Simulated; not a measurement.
# C2H9Cl3NSi2: the cost of one run

Program: an electronic-structure code, Gaussian basis. Level of theory: PBE0-D4, def2-SVP first, then def2-TZVP. These are calculated values, not measurements.

153 further runs of the same task are left out: 1 that didn't finish, 152 set aside as unsound or not needed.

## 1. The system as given

The guess: 17 atoms, charge 0, spin multiplicity 2.

Atoms are counted from 1 here; the program's logs count them from 0.

Bond lengths: H1–Si6 1.702 Å, C2–N3 1.383 Å, C2–H10 1.082 Å, C2–H11 1.079 Å, N3–C4 1.442 Å, N3–Si5 1.742 Å, C4–H12 1.087 Å, C4–H13 1.092 Å, C4–H14 1.094 Å, Si5–H15 1.462 Å, Si5–H16 1.467 Å, Si5–H17 1.461 Å, Si6–Cl7 2.035 Å, Si6–Cl8 2.029 Å, Si6–Cl9 2.030 Å. Angles: N3–C2–H10 114.9°, N3–C2–H11 114.1°, H10–C2–H11 114.8°, C2–N3–C4 114.6°, C2–N3–Si5 121.1°, C4–N3–Si5 120.5°, N3–C4–H12 109.7°, N3–C4–H13 110.0°, N3–C4–H14 111.2°, H12–C4–H13 109.0°, H12–C4–H14 108.6°, H13–C4–H14 108.3°, N3–Si5–H15 104.1°, N3–Si5–H16 113.5°, N3–Si5–H17 104.7°, H15–Si5–H16 110.7°, H15–Si5–H17 113.3°, H16–Si5–H17 110.4° and more.

As a file:

```xyz
17
C2H9Cl3NSi2
H    -0.81780   -0.21070    1.15950
C    -1.13070   -0.77250   -0.26390
N    -0.16400   -0.28210   -1.12280
C    -0.35350    1.09210   -1.51800
Si    1.40980   -1.02160   -1.22280
Si   -0.22240    0.45530    2.60840
Cl    1.12670    1.88410    2.07990
Cl    0.76920   -0.95060    3.68360
Cl   -1.58910    1.33500    3.82460
H    -2.12890   -0.39080   -0.43550
H    -1.07530   -1.83810   -0.10100
H     0.35150    1.34840   -2.30470
H    -1.36950    1.23590   -1.89150
H    -0.19800    1.77180   -0.67460
H     1.96400   -0.50950   -2.47450
H     2.28460   -0.68880   -0.09270
H     1.14320   -2.45790   -1.25400
```

Distances that are to change: H1–Si6 1.70 Å, H1–C2 1.56 Å.

## 2. Constrained relaxation of the guess

hold/in.yaml reads:

```yaml
crystal:
  periodic: [false, false, false]
  atoms:
    - {symbol: H, position_ang: [-0.817800, -0.210700, 1.159500]}
    - {symbol: C, position_ang: [-1.130700, -0.772500, -0.263900]}
    - {symbol: N, position_ang: [-0.164000, -0.282100, -1.122800]}
    - {symbol: C, position_ang: [-0.353500, 1.092100, -1.518000]}
    - {symbol: Si, position_ang: [1.409800, -1.021600, -1.222800]}
    - {symbol: Si, position_ang: [-0.222400, 0.455300, 2.608400]}
    - {symbol: Cl, position_ang: [1.126700, 1.884100, 2.079900]}
    - {symbol: Cl, position_ang: [0.769200, -0.950600, 3.683600]}
    - {symbol: Cl, position_ang: [-1.589100, 1.335000, 3.824600]}
    - {symbol: H, position_ang: [-2.128900, -0.390800, -0.435500]}
    - {symbol: H, position_ang: [-1.075300, -1.838100, -0.101000]}
    - {symbol: H, position_ang: [0.351500, 1.348400, -2.304700]}
    - {symbol: H, position_ang: [-1.369500, 1.235900, -1.891500]}
    - {symbol: H, position_ang: [-0.198000, 1.771800, -0.674600]}
    - {symbol: H, position_ang: [1.964000, -0.509500, -2.474500]}
    - {symbol: H, position_ang: [2.284600, -0.688800, -0.092700]}
    - {symbol: H, position_ang: [1.143200, -2.457900, -1.254000]}
basis:
  gaussian: {orbitals: def2-SVP}
magnetization: {spin_polarized: true, initial_magnetization: 1}
hamiltonian: {xc: pbe0, dispersion: d4}
relax: {f_tol: 0.04, max_steps: 150, escape_saddle: false, constraints: [{distance: [0, 5]}, {distance: [0, 1]}]}
```

Launch:

```sh
$ dft run in.yaml --threads 11 --pin off --events-out ev --progress --plain --max-ram 174080MiB --backend cuda --devices 0, --max-vram 75GiB
```

**Question.** How long does this run take on 1 × NVIDIA H100 with 11 threads of AMD EPYC 7R13, shared host?

About 20 s.
